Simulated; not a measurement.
# Na: a trial structure relaxed

Aim: relax Na from this start, black phosphorus type (Cmce, No. 64), and see where it ends.

Computed with an electronic-structure code (DFT r2SCAN, scalar-relativistic, plane waves, PAW, unless a step's input says otherwise).

## (1) The structure to begin with

Symmetry: Cmce, No. 64, orthorhombic system. Conventional cell: a = 4.191 Å, b = 13.295 Å, c = 5.546 Å, α = 90.00°, β = 90.00°, γ = 90.00°. Around Na (site symmetry m) lie 3 Na at 2.75 to 2.79 Å.

As a file:

```cif
data_structure
_symmetry_space_group_name_H-M 'Cmce'
_symmetry_Int_Tables_number 64
_cell_length_a 4.1911
_cell_length_b 13.2951
_cell_length_c 5.5460
_cell_angle_alpha 90.000
_cell_angle_beta 90.000
_cell_angle_gamma 90.000
_cell_volume 309.03
loop_
_atom_site_label
_atom_site_type_symbol
_atom_site_symmetry_multiplicity
_atom_site_Wyckoff_symbol
_atom_site_fract_x
_atom_site_fract_y
_atom_site_fract_z
_atom_site_occupancy
Na1 Na 8 f 0.00000 0.90200 0.91000 1
```

## (2) A first look at the start

Input file input.yaml:

```yaml
crystal:
  lattice:
    - [2.0955641053, -6.6475598507, 0.0]
    - [2.0955641053, 6.6475598507, 0.0]
    - [0.0, 0.0, 5.5459642183]
  atoms:
    - { symbol: Na, position: [0.098, 0.902, 0.91] }
    - { symbol: Na, position: [0.598, 0.402, 0.59] }
    - { symbol: Na, position: [0.902, 0.098, 0.09] }
    - { symbol: Na, position: [0.402, 0.598, 0.41] }
basis:
  ecutwfc: 500
kpoints:
  mp_grid: { grid: [4, 4, 4] }
hamiltonian:
  xc: r2scan
scf:
  occupations: { method: gaussian, width: 0.1 }
  lower_state_search: "off"
output:
  forces: true
  stress: true
  eigenvalues: true
```

What it wrote, shortened:

```text
Warning: RAYON_NUM_THREADS=1 ignored (pool sized by the plan → 1); use --threads N
[...]
Pseudopotentials: kind: paw
Pseudopotential: Na, paw, valence charge 9, recommended cutoff 500 eV (meta_gga), Na.paw
Functional definition: r2SCAN
[...]
Crystal: 4 atoms, lattice volume = 154.515 Å³
Basis set: ecut = 500 eV, 3959 PW (Γ), exchange–correlation on 216×216×180 points (64 copies of the dense FFT grid, shifted against one another)
Bands: 22, of which v1, the nominal top of the filled ones, is band 18 counted from 1 (17 counted from 0)
Symmetry: 8 space group operations
Space group: Cmce (ITA 64), of the structure as read, at distance tolerance 5.4e-5 Å
k-points: 21 of 64
[...]
SCF iter   1: F=-5952.653809 eV  HF=-5952.675384 eV  |F-HF|=2.16e-2  |Δ(HF+E_count)|=         —  Δρ=6.96e-3  dr2=4.27e-2  dr2_τ=6.71e-4  ethr=1.77e-3  ⟨swp⟩=4.5  Hψ=1851  notcnv=0
[...]
SCF iter   8: F=-5952.674355 eV  HF=-5952.674355 eV  |F-HF|=2.63e-8  |Δ(HF+E_count)|=   6.01e-7  Δρ=2.83e-6  dr2=2.90e-8  dr2_τ=4.13e-10  ethr=2.78e-10  ⟨swp⟩=6.4  Hψ=2003  notcnv=0
[...]
SCF converged after 8 iterations
Free energy (F): -5952.674355 eV
[...]
E sigma→0 (E₀):  -5952.660182 eV
Entropy (-TS):   -0.028348 eV (-7.087 meV/atom)
Fermi energy:    1.691793 eV
[...]
--- Forces (eV/Å), atoms counted from 1 ---
  atom   1  Na     0.00000000    -0.56966600     0.84946380
  atom   2  Na    -0.00000000    -0.56966600    -0.84946380
  atom   3  Na    -0.00000000     0.56966600    -0.84946380
  atom   4  Na     0.00000000     0.56966600     0.84946380
[...]
--- Stress (GPa, compression-positive) ---
        3.261041      -0.000000       0.000000
       -0.000000       0.783501      -0.000000
        0.000000      -0.000000       1.754472
  P = ⅓ Tr σ = 1.9330 GPa (19.330 kbar)
--- Band table (eV; the first three rows and the last of 21) ---
  k-point 0: bands = ["-54.4890", "-54.4772", "-54.4604", "-54.4489", "-24.9919", "-24.9738", "-24.9568", "-24.9368", "-24.9364", "-24.9021", "-24.8466", "-24.8320", "-24.8188", "-24.8170", "-24.8105", "-24.8041", "-1.8256", "1.7820", "2.1383", "3.2344", "3.5301", "6.6839"]
[...]
```

Run time: 17 s. Hardware: 1 thread of an Arm CPU, shared host; peak memory 0.94 GiB.

Read-out: pressure 1.9 GPa, largest force 1.02 eV/Å, gap on this mesh none (metal). With stress or forces this large, a rough relaxation on a coarse mesh goes ahead of the careful one.

## (3) Rough relaxation on the coarse mesh

input.yaml, as its differences from that of step 2:

```diff
@@ -23 +23,6 @@
   eigenvalues: true
+relax:
+  adjacent_minimum: "off"
+  f_tol: 0.04
+  max_steps: 70
+  cell: { stress_tol: 0.4 }
```

What it wrote:

```text
Warning: RAYON_NUM_THREADS=1 ignored (pool sized by the plan → 1); use --threads N
Engine: dft, aarch64-unknown-linux-gnu
[... 3 set-up lines as earlier in the session ...]
  parameter k0 = 0.174
  parameter k1 = 0.065
  parameter a1 = 4.9479
  exchange = r2scan_x(k0 = k0, k1 = k1, a1 = a1)
  correlation = r2scan_c
Crystal: 4 atoms, lattice volume = 154.515 Å³
Basis set: ecut = 500 eV, 3959 PW (Γ), exchange–correlation on 216×216×180 points (64 copies of the dense FFT grid, shifted against one another)
Bands: 22, of which v1, the nominal top of the filled ones, is band 18 counted from 1 (17 counted from 0)
[... 2 set-up lines as earlier in the session ...]
k-points: 21 of 64
Non-local potential: Na, projectors of the file, l = 0: 3, l = 1: 2, l = 2: 1
PAW form: soft (Blöchl's): semilocal exchange-correlation on the pseudo side does not see the compensation charge
PAW frozen core: Na, regenerated for the run's functional (the file was generated under x = pbe(κ = 0.804, μ = 0.2195149727645171), c = pbe(β = 0.06672455060314922))
PAW one-centre angular grid: Na, 302 points (default); XC on 339 of its mesh's 2595 points in the sphere
Initial density: superposition of atomic densities (neutral atoms: chi_scale 0, normalization atom), corrected by the library's trained network
Initial wavefunctions: pseudopotential atomic-orbital guess
Functional: x = r2scan, c = r2scan; τ floored in thin density (d = 2e-4 eV/Å³)
SCF iter   1: F=-5952.653809 eV  HF=-5952.675384 eV  |F-HF|=2.16e-2  |Δ(HF+E_count)|=         —  Δρ=6.96e-3  dr2=4.27e-2  dr2_τ=6.71e-4  ethr=1.77e-3  ⟨swp⟩=4.5  Hψ=1851  notcnv=0
preconditioner: auto → Kerker (q_TF=auto, 2.140 Å⁻¹)  [metal: Δε(μ)=0.005 eV  Ē_g=3.410 eV  σ=0.100 eV  W_gap=0.03  n_scr=26 (ndim 8)  ℏωp=6.0 eV  f_vac=0.000  D(μ)=5.37/eV (n_scr^D=44)]
SCF iter   2: F=-5952.670986 eV  HF=-5952.670629 eV  |F-HF|=3.57e-4  |Δ(HF+E_count)|=   4.76e-3  Δρ=2.57e-3  dr2=1.19e-2  dr2_τ=1.14e-3  ethr=1.19e-4  ⟨swp⟩=2.2  Hψ=1109  notcnv=0
SCF iter   3: F=-5952.673719 eV  HF=-5952.673271 eV  |F-HF|=4.48e-4  |Δ(HF+E_count)|=   2.64e-3  Δρ=9.40e-4  dr2=3.22e-3  dr2_τ=8.26e-5  ethr=3.30e-5  ⟨swp⟩=3.0  Hψ=934  notcnv=0
SCF iter   4: F=-5952.674380 eV  HF=-5952.674395 eV  |F-HF|=1.44e-5  |Δ(HF+E_count)|=   1.12e-3  Δρ=2.33e-4  dr2=1.70e-4  dr2_τ=5.53e-6  ethr=8.95e-6  ⟨swp⟩=2.0  Hψ=596  notcnv=0
SCF iter   5: F=-5952.674385 eV  HF=-5952.674396 eV  |F-HF|=1.15e-5  |Δ(HF+E_count)|=   1.64e-6  Δρ=7.98e-5  dr2=3.55e-5  dr2_τ=7.35e-7  ethr=4.71e-7  ⟨swp⟩=2.0  Hψ=597  notcnv=0
SCF iter   6: F=-5952.674354 eV  HF=-5952.674353 eV  |F-HF|=9.05e-7  |Δ(HF+E_count)|=   4.37e-5  Δρ=2.70e-5  dr2=4.97e-6  dr2_τ=4.95e-8  ethr=9.85e-8  ⟨swp⟩=2.0  Hψ=512  notcnv=0
SCF iter   7: F=-5952.674355 eV  HF=-5952.674355 eV  |F-HF|=4.35e-7  |Δ(HF+E_count)|=   2.09e-6  Δρ=9.40e-6  dr2=3.98e-7  dr2_τ=5.39e-9  ethr=1.38e-8  ⟨swp⟩=2.0  Hψ=513  notcnv=0
SCF iter   8: F=-5952.674355 eV  HF=-5952.674355 eV  |F-HF|=2.62e-8  |Δ(HF+E_count)|=   6.01e-7  Δρ=2.83e-6  dr2=2.90e-8  dr2_τ=4.13e-10  ethr=2.78e-10  ⟨swp⟩=6.4  Hψ=2003  notcnv=0
SCF 1 converged in 8 iterations: F = -5952.674355 eV  dr2 = 2.90e-8
relax step   1: F+E_penalty+E_count = -5952.67435543 eV  Δ(F+E_penalty+E_count) = +0.000e0 eV  max|allowed force component| = 8.495e-1 eV/Å  Δτ_max = 0.0000 Å  P = +1.933 GPa  Ω = 154.515 Å³  (8 SCF iters, dr2 threshold 1.00e-7 eV, accepted)
Crystal: 4 atoms, lattice volume = 152.615 Å³
Basis set: ecut = 500 eV, 3865 PW (Γ), exchange–correlation on 216×216×180 points (64 copies of the dense FFT grid, shifted against one another)
Initial density: handed on by an earlier stage of this run
Initial wavefunctions: those handed on with the density
iter 1 solved again at ethr=2.69e-4 eV; its pass at ethr=3.10e-3 eV (dr2=9.68e-2 eV) is discarded
SCF iter   1: F=-5953.255529 eV  HF=-5953.751230 eV  |F-HF|=4.96e-1  |Δ(HF+E_count)|=         —  Δρ=4.22e-3  dr2=9.70e-2  dr2_τ=2.39e0  ethr=2.69e-4  ⟨swp⟩=1.0  Hψ=2573  notcnv=0
preconditioner: auto → Kerker (q_TF=auto, 2.145 Å⁻¹)  [metal: Δε(μ)=0.072 eV  Ē_g=3.411 eV  σ=0.100 eV  W_gap=0.37  n_scr=26 (ndim 8)  ℏωp=6.0 eV  f_vac=0.000  D(μ)=3.46/eV (n_scr^D=22)]
SCF iter   2: F=-5953.358501 eV  HF=-5953.375346 eV  |F-HF|=1.68e-2  |Δ(HF+E_count)|=   3.76e-1  Δρ=2.01e-3  dr2=2.82e-2  dr2_τ=3.35e-4  ethr=2.69e-4  ⟨swp⟩=3.0  Hψ=1053  notcnv=0
SCF iter   3: F=-5953.366837 eV  HF=-5953.371462 eV  |F-HF|=4.63e-3  |Δ(HF+E_count)|=   3.88e-3  Δρ=8.86e-4  dr2=8.56e-3  dr2_τ=1.42e-4  ethr=7.84e-5  ⟨swp⟩=2.0  Hψ=606  notcnv=0
SCF iter   4: F=-5953.369895 eV  HF=-5953.370318 eV  |F-HF|=4.23e-4  |Δ(HF+E_count)|=   1.14e-3  Δρ=3.78e-4  dr2=9.28e-4  dr2_τ=1.74e-5  ethr=2.38e-5  ⟨swp⟩=1.8  Hψ=577  notcnv=0
SCF iter   5: F=-5953.370273 eV  HF=-5953.370254 eV  |F-HF|=1.92e-5  |Δ(HF+E_count)|=   6.35e-5  Δρ=1.54e-4  dr2=5.75e-5  dr2_τ=1.94e-6  ethr=2.58e-6  ⟨swp⟩=1.8  Hψ=578  notcnv=0
SCF iter   6: F=-5953.370230 eV  HF=-5953.370234 eV  |F-HF|=3.62e-6  |Δ(HF+E_count)|=   2.03e-5  Δρ=6.16e-5  dr2=1.74e-5  dr2_τ=1.91e-7  ethr=1.60e-7  ⟨swp⟩=2.0  Hψ=511  notcnv=0
SCF iter   7: F=-5953.370235 eV  HF=-5953.370236 eV  |F-HF|=8.63e-7  |Δ(HF+E_count)|=   2.04e-6  Δρ=2.11e-5  dr2=2.51e-6  dr2_τ=2.70e-8  ethr=4.83e-8  ⟨swp⟩=2.0  Hψ=512  notcnv=0
SCF iter   8: F=-5953.370236 eV  HF=-5953.370236 eV  |F-HF|=9.60e-8  |Δ(HF+E_count)|=   3.15e-8  Δρ=1.02e-5  dr2=5.39e-7  dr2_τ=6.30e-9  ethr=6.98e-9  ⟨swp⟩=1.9  Hψ=520  notcnv=0
SCF iter   9: F=-5953.370236 eV  HF=-5953.370236 eV  |F-HF|=1.11e-8  |Δ(HF+E_count)|=   4.24e-8  Δρ=2.98e-6  dr2=4.18e-8  dr2_τ=2.49e-10  ethr=1.11e-9  ⟨swp⟩=4.9  Hψ=1707  notcnv=0
SCF 2 converged in 9 iterations: F = -5953.370236 eV  dr2 = 4.18e-8
relax step   2: F+E_penalty+E_count = -5953.37023597 eV  Δ(F+E_penalty+E_count) = -6.959e-1 eV  max|allowed force component| = 6.734e-1 eV/Å  Δτ_max = 0.1947 Å  P = +1.044 GPa  Ω = 152.615 Å³  energy of the carried Pulay correction = +1.124e-4 eV  (9 SCF iters, dr2 threshold 4.00e-7 eV, accepted)
Crystal: 4 atoms, lattice volume = 152.488 Å³
Basis set: ecut = 500 eV, 3849 PW (Γ), exchange–correlation on 216×216×180 points (64 copies of the dense FFT grid, shifted against one another)
iter 1 solved again at ethr=1.43e-4 eV; its pass at ethr=3.10e-3 eV (dr2=5.13e-2 eV) is discarded
SCF iter   1: F=-5953.787288 eV  HF=-5954.163462 eV  |F-HF|=3.76e-1  |Δ(HF+E_count)|=         —  Δρ=3.77e-3  dr2=5.15e-2  dr2_τ=2.38e0  ethr=1.43e-4  ⟨swp⟩=1.0  Hψ=2532  notcnv=0
preconditioner: auto → Kerker (q_TF=auto, 2.145 Å⁻¹)  [metal: Δε(μ)=0.073 eV  Ē_g=3.390 eV  σ=0.100 eV  W_gap=0.37  n_scr=26 (ndim 8)  ℏωp=6.0 eV  f_vac=0.000  D(μ)=3.44/eV (n_scr^D=22)]
SCF iter   2: F=-5953.872246 eV  HF=-5953.879178 eV  |F-HF|=6.93e-3  |Δ(HF+E_count)|=   2.84e-1  Δρ=1.70e-3  dr2=1.31e-2  dr2_τ=2.70e-4  ethr=1.43e-4  ⟨swp⟩=3.0  Hψ=1049  notcnv=0
SCF iter   3: F=-5953.875839 eV  HF=-5953.878255 eV  |F-HF|=2.42e-3  |Δ(HF+E_count)|=   9.24e-4  Δρ=7.80e-4  dr2=4.67e-3  dr2_τ=1.10e-4  ethr=3.64e-5  ⟨swp⟩=1.7  Hψ=583  notcnv=0
SCF iter   4: F=-5953.877381 eV  HF=-5953.877609 eV  |F-HF|=2.28e-4  |Δ(HF+E_count)|=   6.45e-4  Δρ=2.53e-4  dr2=4.34e-4  dr2_τ=6.24e-6  ethr=1.30e-5  ⟨swp⟩=1.7  Hψ=574  notcnv=0
SCF iter   5: F=-5953.877547 eV  HF=-5953.877535 eV  |F-HF|=1.16e-5  |Δ(HF+E_count)|=   7.39e-5  Δρ=7.89e-5  dr2=7.32e-6  dr2_τ=1.12e-6  ethr=1.21e-6  ⟨swp⟩=1.9  Hψ=580  notcnv=0
SCF iter   6: F=-5953.877500 eV  HF=-5953.877500 eV  |F-HF|=4.09e-7  |Δ(HF+E_count)|=   3.53e-5  Δρ=2.34e-5  dr2=1.20e-6  dr2_τ=2.22e-8  ethr=2.03e-8  ⟨swp⟩=3.0  Hψ=852  notcnv=0
SCF iter   7: F=-5953.877500 eV  HF=-5953.877500 eV  |F-HF|=5.65e-8  |Δ(HF+E_count)|=   6.30e-7  Δρ=7.07e-6  dr2=1.94e-7  dr2_τ=7.18e-9  ethr=1.11e-9  ⟨swp⟩=5.7  Hψ=2113  notcnv=0
SCF 3 converged in 7 iterations: F = -5953.877500 eV  dr2 = 1.94e-7
relax step   3: F+E_penalty+E_count = -5953.87750041 eV  Δ(F+E_penalty+E_count) = -5.073e-1 eV  max|allowed force component| = 4.079e-1 eV/Å  Δτ_max = 0.1948 Å  P = +0.436 GPa  Ω = 152.488 Å³  energy of the carried Pulay correction = +1.200e-4 eV  (7 SCF iters, dr2 threshold 4.00e-7 eV, accepted)
[... 14 lines left out ...]
relax step   4: F+E_penalty+E_count = -5954.14071413 eV  Δ(F+E_penalty+E_count) = -2.632e-1 eV  max|allowed force component| = 1.211e-1 eV/Å  Δτ_max = 0.2000 Å  P = +0.543 GPa  Ω = 145.409 Å³  energy of the carried Pulay correction = +5.516e-4 eV  (9 SCF iters, dr2 threshold 4.00e-7 eV, accepted)
[... 13 lines left out ...]
relax step   5: F+E_penalty+E_count = -5954.21851684 eV  Δ(F+E_penalty+E_count) = -7.780e-2 eV  max|allowed force component| = 3.644e-2 eV/Å  Δτ_max = 0.0690 Å  P = +0.247 GPa  Ω = 150.047 Å³  energy of the carried Pulay correction = +2.666e-4 eV  (8 SCF iters, dr2 threshold 4.00e-7 eV, accepted)
[... 13 lines left out ...]
relax step   6: F+E_penalty+E_count = -5954.24807523 eV  Δ(F+E_penalty+E_count) = -2.956e-2 eV  max|allowed force component| = 1.917e-2 eV/Å  Δτ_max = 0.0393 Å  P = +0.060 GPa  Ω = 153.793 Å³  energy of the carried Pulay correction = +4.255e-5 eV  (8 SCF iters, dr2 threshold 4.00e-7 eV, accepted)
[... 12 lines left out ...]
relax step   7: F+E_penalty+E_count = -5954.25044217 eV  Δ(F+E_penalty+E_count) = -2.367e-3 eV  max|allowed force component| = 1.515e-2 eV/Å  Δτ_max = 0.0049 Å  P = -0.046 GPa  Ω = 155.887 Å³  energy of the carried Pulay correction = -8.030e-5 eV  (7 SCF iters, accepted)
Basis set: ecut = 500 eV, 3983 PW (Γ), exchange–correlation on 200×200×180 points (64 copies of the dense FFT grid, shifted against one another)
Initial wavefunctions: pseudopotential atomic-orbital guess (no wavefunctions were taken with the density)
iter 1 solved again at ethr=4.98e-8 eV; its pass at ethr=3.10e-3 eV (dr2=1.79e-5 eV) is discarded
SCF iter   1: F=-5954.251353 eV  HF=-5954.245318 eV  |F-HF|=6.04e-3  |Δ(HF+E_count)|=         —  Δρ=4.10e-4  dr2=1.82e-5  dr2_τ=1.18e-5  ethr=4.98e-8  ⟨swp⟩=3.0  Hψ=3038  notcnv=0
preconditioner: auto → Resta (q_TF=auto, 2.137 Å⁻¹)  ε∞=4.2  [insulator: Δε(μ)=0.134 eV  Ē_g=3.314 eV  σ=0.100 eV  W_gap=0.66  n_scr=24 (ndim 8)  ℏωp=5.9 eV  f_vac=0.000  D(μ)=1.40/eV (n_scr^D=4)  ε∞_Penn≈4.2]
SCF iter   2: F=-5954.251399 eV  HF=-5954.251049 eV  |F-HF|=3.50e-4  |Δ(HF+E_count)|=   5.73e-3  Δρ=2.07e-4  dr2=2.60e-6  dr2_τ=6.36e-5  ethr=4.98e-8  ⟨swp⟩=2.2  Hψ=938  notcnv=0
SCF iter   3: F=-5954.251457 eV  HF=-5954.251452 eV  |F-HF|=5.43e-6  |Δ(HF+E_count)|=   4.03e-4  Δρ=5.18e-5  dr2=1.75e-6  dr2_τ=3.58e-6  ethr=7.23e-9  ⟨swp⟩=2.9  Hψ=888  notcnv=0
SCF iter   4: F=-5954.251462 eV  HF=-5954.251462 eV  |F-HF|=1.08e-7  |Δ(HF+E_count)|=   1.05e-5  Δρ=1.18e-5  dr2=7.49e-7  dr2_τ=1.56e-8  ethr=4.85e-9  ⟨swp⟩=2.0  Hψ=847  notcnv=0
SCF iter   5: F=-5954.251463 eV  HF=-5954.251462 eV  |F-HF|=2.74e-8  |Δ(HF+E_count)|=   1.36e-7  Δρ=5.39e-6  dr2=1.25e-7  dr2_τ=2.42e-9  ethr=2.08e-9  ⟨swp⟩=2.0  Hψ=713  notcnv=0
SCF iter   6: F=-5954.251463 eV  HF=-5954.251463 eV  |F-HF|=4.97e-8  |Δ(HF+E_count)|=   1.52e-8  Δρ=3.08e-6  dr2=1.95e-8  dr2_τ=1.17e-9  ethr=3.47e-10  ⟨swp⟩=2.0  Hψ=507  notcnv=0
SCF iter   7: F=-5954.251463 eV  HF=-5954.251463 eV  |F-HF|=1.68e-8  |Δ(HF+E_count)|=   3.63e-8  Δρ=2.09e-6  dr2=1.02e-8  dr2_τ=1.08e-9  ethr=5.42e-11  ⟨swp⟩=2.8  Hψ=755  notcnv=0
SCF iter   8: F=-5954.251463 eV  HF=-5954.251463 eV  |F-HF|=2.75e-10  |Δ(HF+E_count)|=   2.07e-8  Δρ=6.96e-7  dr2=1.88e-9  dr2_τ=2.04e-10  ethr=7.11e-12  ⟨swp⟩=2.1  Hψ=1641  notcnv=0
SCF 8 converged in 8 iterations: F = -5954.251463 eV  dr2 = 1.88e-9
relax step   8: F+E_penalty+E_count = -5954.25146257 eV  Δ(F+E_penalty+E_count) = -1.020e-3 eV  max|allowed force component| = 1.513e-2 eV/Å  Δτ_max = 0.0000 Å  P = -0.045 GPa  Ω = 155.887 Å³  stress off target by 1.70e-1 GPa  SCF on the basis re-selected at this cell (its energy is not comparable with the rows above)  (8 SCF iters)
basis re-selected at this cell: Δ(F+E_penalty+E_count) = -1.020e-3 eV, ΔP = +0.001 GPa vs the last step (what re-selecting the basis moved, of the pressure what is left beyond the Pulay correction that the steps carried, after the strain that the cell walked since its last selection, with what the two solves' SCF thresholds leave and, on support functions, any second-order correction that the steps lacked; it is no measure of the basis error at this ecutwfc). The dense FFT grid was sized anew with the basis: this SCF ran on 50×50×45 points, the steps before it on 54×54×45, so part of this shift can come from that change (see relax.cell in the input reference). This SCF's stress stands 1.70e-1 GPa from its target on what of the cell is left free (relax.cell.stress_tol is 4.00e-1 GPa) and its largest allowed force component is 1.51e-2 eV/Å (relax.f_tol is 4.00e-2 eV/Å): within both
SCF converged after 8 iterations
Free energy (F): -5954.251463 eV
Harris-Foulkes:  -5954.251463 eV  (|F-HF|=2.75e-10)
Internal energy: -5954.244493 eV  (E = F + TS)
E sigma→0 (E₀):  -5954.247978 eV
Entropy (-TS):   -0.006969 eV (-1.742 meV/atom)
Fermi energy:    1.537738 eV
--- Per-component energies (eV) ---
  E_band       = -1018.660876
  E_kinetic    = 480.269324
  E_local      = -5872.415356  (includes V_loc(G=0)·N_el)
  E_nonlocal   = 463.557887
  E_hartree    = 2158.596977
  E_xc         = -142.721409
  E_vxc        = -214.856963  (∫ρ·V_xc dr)
  E_paw        = -1071.019070  (= ΣΔE_a)
  E_vpaw       = -211.816602  (= ΣTr[D̂ρ^β])
  E_aug_tail   = -0.000003  (compensation charges beyond the density's cutoff)
  E_vtau       = 19.406204  (kinetic-family band-sum trace: ∫τ·v_τ [+ j·A + Jᵃ·Aᵃ] dr)
  E_ewald      = -1970.407774
  E_core_change = -0.105069  (= ΣΔE_core)
  E_smearing   = -0.006969  (= −TS)
  E_closure    = 0.000000  (closes the sum)
  Σ components = -5954.251463   (vs F -5954.251463, Δ=0.00e0)
--- Forces (eV/Å), atoms counted from 1 ---
  atom   1  Na     0.00000000     0.01513169    -0.01464472
  atom   2  Na    -0.00000000     0.01513169     0.01464472
  atom   3  Na    -0.00000000    -0.01513169     0.01464472
  atom   4  Na     0.00000000    -0.01513169    -0.01464472
  max |Σ_I F_I| component: 1.73e-18 eV/Å
--- Stress (GPa, compression-positive) ---
       -0.169771       0.000000       0.000000
       -0.000000       0.023143       0.000000
        0.000000       0.000000       0.010819
  P = ⅓ Tr σ = -0.0453 GPa (-0.453 kbar)
--- Band table (eV; the first three rows and the last of 21) ---
  k-point 0: bands = ["-54.0569", "-54.0552", "-54.0547", "-54.0531", "-24.4960", "-24.4887", "-24.4828", "-24.4747", "-24.4629", "-24.4584", "-24.4527", "-24.4514", "-24.4492", "-24.4490", "-24.4485", "-24.4460", "-1.8427", "1.8618", "2.0938", "2.4492", "2.7693", "5.7540"]
  k-point 1: bands = ["-54.0567", "-54.0555", "-54.0545", "-54.0534", "-24.4950", "-24.4898", "-24.4779", "-24.4705", "-24.4614", "-24.4569", "-24.4542", "-24.4539", "-24.4514", "-24.4499", "-24.4499", "-24.4495", "-1.5695", "0.5679", "2.1127", "2.7147", "4.1256", "4.7247"]
  k-point 2: bands = ["-54.0561", "-54.0561", "-54.0539", "-54.0539", "-24.4924", "-24.4924", "-24.4660", "-24.4660", "-24.4604", "-24.4604", "-24.4578", "-24.4578", "-24.4534", "-24.4534", "-24.4503", "-24.4503", "-0.7576", "-0.7576", "2.8667", "2.8667", "3.4941", "3.4941"]
  k-point 20: bands = ["-54.0551", "-54.0551", "-54.0549", "-54.0549", "-24.4735", "-24.4735", "-24.4699", "-24.4699", "-24.4635", "-24.4635", "-24.4622", "-24.4622", "-24.4601", "-24.4601", "-24.4511", "-24.4511", "0.1185", "0.1185", "0.3663", "0.3663", "7.5861", "7.5861"]
--- Relaxed structure (7 steps of the walk, 7 accepted, 1 SCFs on fresh bases) ---
  F+E_penalty+E_count = -5954.25146257 eV   max|allowed force component| = 1.513e-2 eV/Å   (the final SCF, on the basis selected at the relaxed cell)
  cell:  # Å, volume = 155.8868 Å³
    - [1.978399244306179, -6.390171105878891, -2.1339544688807897e-33]
    - [1.978399244306179, 6.390171105878891, -5.951339525805002e-33]
    - [-1.0549685918566021e-32, -1.5923949094603066e-33, 6.165280641685742]
  atoms:
    - { symbol: Na, position: [0.13317071958143484, 0.8668292804185651, 1.001595083053719] }
    - { symbol: Na, position: [0.6331707195814348, 0.3668292804185652, 0.4984049169462812] }
    - { symbol: Na, position: [0.8668292804185651, 0.13317071958143484, -0.0015950830537188475] }
    - { symbol: Na, position: [0.3668292804185652, 0.6331707195814348, 0.5015950830537187] }
```

Run time: 2.3 min. Hardware: 1 thread of an Arm CPU, shared host; peak memory 0.96 GiB.

The steps of the relaxation:

| step | E - E(step 1) (eV/cell) | largest force component (eV/Å) | pressure (GPa) | volume (Å³) |
| --- | --- | --- | --- | --- |
| 1 | 0.0000 | 0.8495 | 1.93 | 154.51 |
| 2 | -0.6959 | 0.6734 | 1.04 | 152.61 |
| 3 | -1.2031 | 0.4079 | 0.44 | 152.49 |
| 4 | -1.4664 | 0.1211 | 0.54 | 145.41 |
| 5 | -1.5442 | 0.0364 | 0.25 | 150.05 |
| 6 | -1.5737 | 0.0192 | 0.06 | 153.79 |
| 7 | -1.5761 | 0.0151 | -0.05 | 155.89 |
| 8 | -1.5771 | 0.0151 | -0.05 | 155.89 |

Step 1 is the start. Step 8 repeats the geometry before it on a plane-wave basis chosen anew for that cell, so its energy need not be comparable with the rows above.

Lengths and angles in the start's conventional setting:

|  | before | after | change |
| --- | --- | --- | --- |
| a (Å) | 4.191 | 3.957 | -5.6 % |
| b (Å) | 13.295 | 12.780 | -3.9 % |
| c (Å) | 5.546 | 6.165 | +11.2 % |
| volume (Å³/atom) | 38.63 | 38.97 | +0.9 % |
| shortest distance (Å) | 2.746 | 3.404 | +24.0 % |
| space group (0.01 Å) | Cmce | Cmce | same |

Forces and stress were held to the start's 8 operations: a distortion of lower symmetry was not tested.

(Continued in part 2 of 2.)
